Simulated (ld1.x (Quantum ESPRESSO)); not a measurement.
# Pseudopotential generation for Ni: ultrasoft, LDA (PW92), part 2 of 2

Aim: build the potential from the settings below, then test how well it stands in for the atom: other configurations, scattering, ghost states and the plane-wave cutoff that it needs.

ld1.x (Quantum ESPRESSO) 7.5; LDA (PW92), scalar-relativistic. Step numbers count through all parts.

## (3) Configuration tests

Contents of Ni.test.in:

```
 &input
   title='Ni', zed=28., rel=1, dft='PW', iswitch=2,
   config='[Ar] 3d8 4s1.5 4p0'
 /
 &test
   file_pseudo='Ni.UPF', nconf=10,
   configts(1)='3s2 3p6 3d8 4s1.5 4p0',
   configts(2)='3s2 3p6 3d8 4s2 4p0',
   configts(3)='3s2 3p6 3d8 4s1 4p0',
   configts(4)='3s2 3p6 3d8 4s0 4p0',
   configts(5)='3s2 3p6 3d9 4s0 4p0',
   configts(6)='3s2 3p6 3d7 4s0 4p0',
   configts(7)='3s2 3p6 3d6 4s0 4p0',
   configts(8)='3s2 3p6 3d9 4s1 4p0',
   configts(9)='3s2 3p6 3d8 4s1.5 4p0', lsdts(9)=1,
   configts(10)='3s2 3p6 3d8 4s2 4p0', lsdts(10)=1
 /
```

Command:

```bash
$ ld1.x < Ni.test.in > Ni.test.out
```

Ni.test.out, the pseudopotential blocks, each with the warnings that came before it:

```text
     ---------------------- Testing the pseudopotential ----------------------

     Ni
     scalar relativistic calculation

     atomic number is 28.00   valence charge is 18.00
     dft =PW   lsd =0 sic =0 latt =0  beta=0.20 tr2=1.0E-14
     mesh =1195 r(mesh) =  98.77016 xmin = -7.00 dx = 0.01250

     n l     nl             e AE (Ry)        e PS (Ry)    De AE-PS (Ry)
     1 0     3S   1( 2.00)       -8.44443       -8.44450        0.00007
     2 1     3P   1( 6.00)       -5.56066       -5.56075        0.00009
     3 2     3D   1( 8.00)       -0.99270       -0.99273        0.00003
     2 0     4S   1( 1.50)       -0.70201       -0.70202        0.00001
     3 1     4P   1( 0.00)       -0.32295       -0.32294       -0.00002

     eps = 4.1E-15  iter = 11

     Etot =   -3035.837561 Ry,   -1517.918780 Ha,  -41304.674223 eV
     Etotps =  -338.921526 Ry,    -169.460763 Ha,   -4611.262275 eV

     Ekin =      57.214037 Ry,      28.607018 Ha,     778.436623 eV
     Encl =    -701.664832 Ry,    -350.832416 Ha,   -9546.636383 eV
     Ehrt =     289.838705 Ry,     144.919352 Ha,    3943.456472 eV
     Ecxc =     -32.135616 Ry,     -16.067808 Ha,    -437.227327 eV
     Epseu=      47.826181 Ry,      23.913090 Ha,     650.708339 eV

     ---------------------- End of pseudopotential test ----------------------

     ---------------------- Testing the pseudopotential ----------------------

     Ni
     [...]
     n l     nl             e AE (Ry)        e PS (Ry)    De AE-PS (Ry)
     1 0     3S   1( 2.00)       -8.12167       -8.12208        0.00041
     2 1     3P   1( 6.00)       -5.23750       -5.23792        0.00042
     3 2     3D   1( 8.00)       -0.67180       -0.67184        0.00004
     2 0     4S   1( 2.00)       -0.43067       -0.43070        0.00003
     3 1     4P   1( 0.00)       -0.09830       -0.09830        0.00000

     eps = 5.5E-15  iter = 11

     Etot =   -3036.119779 Ry,   -1518.059890 Ha,  -41308.514002 eV
     Etotps =  -339.203783 Ry,    -169.601892 Ha,   -4615.102581 eV
     dEtot_ae =      -0.282219 Ry
     dEtot_ps =      -0.282257 Ry,   Delta E=       0.000039 Ry

     [...]
     ---------------------- End of pseudopotential test ----------------------

     ---------------------- Testing the pseudopotential ----------------------

     Ni
     [...]
     n l     nl             e AE (Ry)        e PS (Ry)    De AE-PS (Ry)
     1 0     3S   1( 2.00)       -8.79713       -8.79680       -0.00033
     2 1     3P   1( 6.00)       -5.91373       -5.91342       -0.00031
     3 2     3D   1( 8.00)       -1.34235       -1.34239        0.00004
     2 0     4S   1( 1.00)       -0.99266       -0.99262       -0.00004
     3 1     4P   1( 0.00)       -0.57281       -0.57279       -0.00002

     eps = 2.9E-15  iter =  9

     Etot =   -3035.414623 Ry,   -1517.707312 Ha,  -41298.919866 eV
     Etotps =  -338.498557 Ry,    -169.249278 Ha,   -4605.507485 eV
     dEtot_ae =       0.422937 Ry
     dEtot_ps =       0.422969 Ry,   Delta E=      -0.000032 Ry

     [...]
     ---------------------- End of pseudopotential test ----------------------

     ---------------------- Testing the pseudopotential ----------------------

     Ni
     [...]
     n l     nl             e AE (Ry)        e PS (Ry)    De AE-PS (Ry)
     1 0     3S   1( 2.00)       -9.57527       -9.57402       -0.00125
     2 1     3P   1( 6.00)       -6.69241       -6.69117       -0.00124
     3 2     3D   1( 8.00)       -2.11016       -2.11035        0.00018
     2 0     4S   1( 0.00)       -1.60490       -1.60474       -0.00016
     3 1     4P   1( 0.00)       -1.10631       -1.10650        0.00019

     eps = 9.2E-16  iter =  7

     Etot =   -3034.117141 Ry,   -1517.058571 Ha,  -41281.266723 eV
     Etotps =  -337.201042 Ry,    -168.600521 Ha,   -4587.853901 eV
     dEtot_ae =       1.720420 Ry
     dEtot_ps =       1.720484 Ry,   Delta E=      -0.000064 Ry

     [...]
     ---------------------- End of pseudopotential test ----------------------

     ---------------------- Testing the pseudopotential ----------------------

     Ni
     [...]
     n l     nl             e AE (Ry)        e PS (Ry)    De AE-PS (Ry)
     1 0     3S   1( 2.00)       -8.36898       -8.36674       -0.00223
     2 1     3P   1( 6.00)       -5.49628       -5.49420       -0.00208
     3 2     3D   1( 9.00)       -0.97750       -0.97757        0.00007
     2 0     4S   1( 0.00)       -0.86615       -0.86606       -0.00010
     3 1     4P   1( 0.00)       -0.48136       -0.48120       -0.00016

     eps = 9.9E-17  iter = 11

     Etot =   -3035.638529 Ry,   -1517.819264 Ha,  -41301.966253 eV
     Etotps =  -338.722593 Ry,    -169.361297 Ha,   -4608.555660 eV
     dEtot_ae =       0.199032 Ry
     dEtot_ps =       0.198933 Ry,   Delta E=       0.000100 Ry

     [...]
     ---------------------- End of pseudopotential test ----------------------

     Warning: n=3, l=2 expected 0 nodes, found 1
     ---------------------- Testing the pseudopotential ----------------------

     Ni
     [...]
     n l     nl             e AE (Ry)        e PS (Ry)    De AE-PS (Ry)
     1 0     3S   1( 2.00)      -11.03059      -11.03244        0.00185
     2 1     3P   1( 6.00)       -8.13176       -8.13306        0.00130
     3 2     3D   1( 7.00)       -3.48316       -3.48488        0.00172
     2 0     4S   1( 0.00)       -2.46586       -2.46656        0.00071
     3 1     4P   1( 0.00)       -1.86613       -1.87547        0.00933  !

     eps = 1.5E-15  iter =  9

     Etot =   -3031.338647 Ry,   -1515.669324 Ha,  -41243.463385 eV
     Etotps =  -334.421629 Ry,    -167.210815 Ha,   -4550.038062 eV
     dEtot_ae =       4.498914 Ry
     dEtot_ps =       4.499897 Ry,   Delta E=      -0.000983 Ry

     [...]
     ---------------------- End of pseudopotential test ----------------------

     BEWARE! Errors in PS-KS equations
     Warning: n=1, l=0 expected 0 nodes, found 1
     Warning: n=2, l=0 expected 1 nodes, found 3
     Warning: n=2, l=1 expected 0 nodes, found 1
     ---------------------- Testing the pseudopotential ----------------------

     Ni
     [...]
     n l     nl             e AE (Ry)        e PS (Ry)    De AE-PS (Ry)
     1 0     3S   1( 2.00)      -12.68138      -15.65430        2.97292  !
     2 1     3P   1( 6.00)       -9.76275      -12.68938        2.92663  !
     3 2     3D   1( 6.00)       -5.05553       -5.27529        0.21977  !
     2 0     4S   1( 0.00)       -3.43032       -3.43032        0.00000
     3 1     4P   1( 0.00)       -2.74019       -2.74019        0.00000

     eps = 7.2E-23  iter =  6

     Etot =   -3027.084962 Ry,   -1513.542481 Ha,  -41185.589047 eV
     Etotps =  -139.096661 Ry,     -69.548330 Ha,   -1892.506479 eV
     dEtot_ae =       8.752599 Ry
     dEtot_ps =     199.824865 Ry,   Delta E=    -191.072266 Ry

     [...]
     ---------------------- End of pseudopotential test ----------------------

     ---------------------- Testing the pseudopotential ----------------------

     Ni
     [...]
     n l     nl             e AE (Ry)        e PS (Ry)    De AE-PS (Ry)
     1 0     3S   1( 2.00)       -7.75240       -7.75143       -0.00097
     2 1     3P   1( 6.00)       -4.87747       -4.87660       -0.00087
     3 2     3D   1( 9.00)       -0.36150       -0.36181        0.00031
     2 0     4S   1( 1.00)       -0.34767       -0.34776        0.00009
     3 1     4P   1( 0.00)       -0.06184       -0.06189        0.00005

     eps = 2.6E-15  iter = 14

     Etot =   -3036.240101 Ry,   -1518.120051 Ha,  -41310.151068 eV
     Etotps =  -339.324239 Ry,    -169.662119 Ha,   -4616.741459 eV
     dEtot_ae =      -0.402541 Ry
     dEtot_ps =      -0.402713 Ry,   Delta E=       0.000172 Ry

     [...]
     ---------------------- End of pseudopotential test ----------------------

     ---------------------- Testing the pseudopotential ----------------------

     Ni
     [...]
     n l     nl             e AE (Ry)        e PS (Ry)    De AE-PS (Ry)
     1 0     3S   1( 1.00)       -8.51438       -8.52475        0.01037  !
     2 1     3P   1( 3.00)       -5.62908       -5.63847        0.00938  !
     3 2     3D   1( 5.00)       -1.05622       -1.06422        0.00800  !
     2 0     4S   1( 1.00)       -0.72796       -0.72882        0.00086
     3 1     4P   1( 0.00)       -0.33946       -0.34068        0.00122
     1 0     3S   2( 1.00)       -8.35212       -8.33855       -0.01357  !
     2 1     3P   2( 3.00)       -5.47042       -5.45826       -0.01216  !
     3 2     3D   2( 3.00)       -0.90984       -0.89901       -0.01083  !
     2 0     4S   2( 0.50)       -0.66853       -0.66755       -0.00099
     3 1     4P   2( 0.00)       -0.30192       -0.30054       -0.00137

     eps = 9.9E-15  iter = 14

     Etot =   -3035.918110 Ry,   -1517.959055 Ha,  -41305.770144 eV
     Etotps =  -339.011736 Ry,    -169.505868 Ha,   -4612.489642 eV
     dEtot_ae =      -0.080549 Ry
     dEtot_ps =      -0.090210 Ry,   Delta E=       0.009661 Ry

     [...]
     ---------------------- End of pseudopotential test ----------------------

     ---------------------- Testing the pseudopotential ----------------------

     Ni
     [...]
     n l     nl             e AE (Ry)        e PS (Ry)    De AE-PS (Ry)
     1 0     3S   1( 1.00)       -8.19338       -8.20457        0.01120  !
     2 1     3P   1( 3.00)       -5.30740       -5.31758        0.01018  !
     3 2     3D   1( 5.00)       -0.73429       -0.74254        0.00826  !
     2 0     4S   1( 1.00)       -0.44270       -0.44360        0.00090
     3 1     4P   1( 0.00)       -0.10247       -0.10328        0.00081
     1 0     3S   2( 1.00)       -8.03231       -8.01922       -0.01309  !
     2 1     3P   2( 3.00)       -5.15063       -5.13895       -0.01168  !
     3 2     3D   2( 3.00)       -0.59575       -0.58557       -0.01018  !
     2 0     4S   2( 1.00)       -0.41766       -0.41694       -0.00072
     3 1     4P   2( 0.00)       -0.09433       -0.09361       -0.00072

     eps = 3.9E-15  iter = 14

     Etot =   -3036.189067 Ry,   -1518.094534 Ha,  -41309.456715 eV
     Etotps =  -339.282299 Ry,    -169.641149 Ha,   -4616.170838 eV
     dEtot_ae =      -0.351507 Ry
     dEtot_ps =      -0.360773 Ry,   Delta E=       0.009266 Ry

     [...]
     ---------------------- End of pseudopotential test ----------------------
```

1 test gave no usable energy difference (3s2 3p6 3d6 4s0 4p0).

The tests as a table, with energies relative to 3s2 3p6 3d8 4s1.5 4p0. Spin-polarised rows fill open shells by Hund's rule and count from the unpolarised reference. A star marks tests that logged a warning.

| valence configuration | charge | ΔE all-electron (eV) | error AE − PS (meV) |
| --- | --- | --- | --- |
| 3s2 3p6 3d8 4s2 4p0 | 0 | -3.840 | +0.5 |
| 3s2 3p6 3d8 4s1 4p0 | +1 | 5.754 | -0.4 |
| 3s2 3p6 3d8 4s0 4p0 | +2 | 23.408 | -0.9 |
| 3s2 3p6 3d9 4s0 4p0 | +1 | 2.708 | +1.4 |
| 3s2 3p6 3d7 4s0 4p0 * | +3 | 61.211 | -13 |
| 3s2 3p6 3d9 4s1 4p0 | 0 | -5.477 | +2.3 |
| 3s2 3p6 3d8 4s1.5 4p0 (spin-polarised) | +0.5 | -1.096 | +131 |
| 3s2 3p6 3d8 4s2 4p0 (spin-polarised) | 0 | -4.782 | +126 |

## (4) Scattering by logarithmic derivatives

Taken from the files of the generation run. The phase is arctan(r·u′/u) with u = r·R, unwrapped, with energies in Ry. A pole is an energy at which the radial function vanishes at the test radius. The pseudo phase is shifted by a multiple of π to meet the all-electron one at the reference energy. Levels narrower than the energy grid can be missing from the poles. Left out: s, where the overlap operator is not positive , so their phases aren't trusted. The last column is the largest difference on the grid between −1 and +1 Ry.

| channel | radius (bohr) | reference (Ry) | poles AE | poles PS | window around the reference with phases within 0.05 rad (Ry) | largest difference near zero (rad) |
| --- | --- | --- | --- | --- | --- | --- |
| p | 1.75 | -0.32 | -5.36 | -5.36 | below 1.2 | 0.018 |
| d | 1.75 | -0.99 | -0.44 | -0.44 | below 3.8 | 0.000 |

Phases (rad) along the scan:

| E (Ry) | p AE | p PS | d AE | d PS |
| --- | --- | --- | --- | --- |
| -10.00 | 1.369 | 1.366 | 1.390 | 1.390 |
| -9.52 | 1.362 | 1.358 | 1.385 | 1.385 |
| -9.04 | 1.353 | 1.349 | 1.380 | 1.380 |
| -8.56 | 1.343 | 1.339 | 1.375 | 1.375 |
| -8.08 | 1.331 | 1.327 | 1.369 | 1.369 |
| -7.60 | 1.315 | 1.310 | 1.362 | 1.362 |
| -7.12 | 1.291 | 1.286 | 1.355 | 1.355 |
| -6.64 | 1.248 | 1.242 | 1.347 | 1.347 |
| -6.16 | 1.130 | 1.122 | 1.337 | 1.338 |
| -5.68 | -0.708 | -0.715 | 1.327 | 1.327 |
| -5.20 | -1.646 | -1.648 | 1.315 | 1.315 |
| -4.72 | -1.740 | -1.743 | 1.300 | 1.300 |
| -4.24 | -1.784 | -1.787 | 1.282 | 1.282 |
| -3.76 | -1.815 | -1.818 | 1.259 | 1.260 |
| -3.28 | -1.843 | -1.846 | 1.229 | 1.229 |
| -2.80 | -1.871 | -1.875 | 1.184 | 1.184 |
| -2.32 | -1.903 | -1.906 | 1.109 | 1.109 |
| -1.84 | -1.940 | -1.942 | 0.944 | 0.944 |
| -1.36 | -1.986 | -1.987 | 0.284 | 0.284 |
| -0.88 | -2.044 | -2.045 | -1.222 | -1.222 |
| -0.40 | -2.123 | -2.123 | -1.588 | -1.588 |
| 0.08 | -2.237 | -2.237 | -1.719 | -1.719 |
| 0.56 | -2.408 | -2.416 | -1.800 | -1.800 |
| 1.04 | -2.676 | -2.711 | -1.869 | -1.869 |
| 1.52 | -3.076 | -3.175 | -1.941 | -1.940 |
| 2.00 | -3.537 | -3.697 | -2.028 | -2.026 |
| 2.48 | -3.905 | -4.076 | -2.145 | -2.141 |
| 2.96 | -4.146 | -4.307 | -2.322 | -2.311 |
| 3.44 | -4.300 | -4.453 | -2.610 | -2.581 |
| 3.92 | -4.404 | -4.553 | -3.059 | -3.000 |
| 4.40 | -4.477 | -4.629 | -3.575 | -3.499 |
| 4.88 | -4.532 | -4.691 | -3.958 | -3.893 |

## (5) Plane-wave convergence, by spherical Bessel functions

A separate test, outside the generator: the pseudo-atom's Hamiltonian at the reference potential is diagonalised in spherical Bessel functions j_l(qr) that vanish at 20 bohr, with q² up to the cutoff.

No cutoffs are read. The overlap operator is not positive in s (lowest eigenvalue -0.415), so the test is not defined there. The ghost test is not conclusive.

## (6) Results

The summary covers parts 1 to 2.

| quantity | value |
| --- | --- |
| cutoffs | not determined |
| bound ghosts | not determined |
| largest test error (AE − PS), unpolarised tests | -13 meV, for 3s2 3p6 3d7 4s0 4p0 (one of 2 tests with a warning) (1 test unsolved) |
| largest phase difference near zero energy, channels read | 0.018 rad |
| lowest eigenvalue of the overlap (Bessel basis) | -0.415 (s) |
| density cutoff estimated by the generator | 463 Ry |

The overlap operator is not positive definite in s, so a plane-wave run would break down once the basis is large enough. The worst unpolarised test, 3s2 3p6 3d7 4s0 4p0, is off by 13 meV on 61.2 eV; by total energies transferability rates as good where solved. The spin-polarised tests miss by far more, up to 131 meV (3s2 3p6 3d8 4s1.5 4p0). Of the tests 1 gave no usable energy difference, which is a warning in itself. No cutoffs are read. Ghosts could not be judged. Near zero energy the phases of the channels with partial waves that could be evaluated agree within 0.018 rad. All of this concerns the isolated atom, not yet a solid.

The calculation behind this took 4.6 s of wall time on one thread of Intel Xeon Platinum 8488C. The machine was shared, so the time is rough.
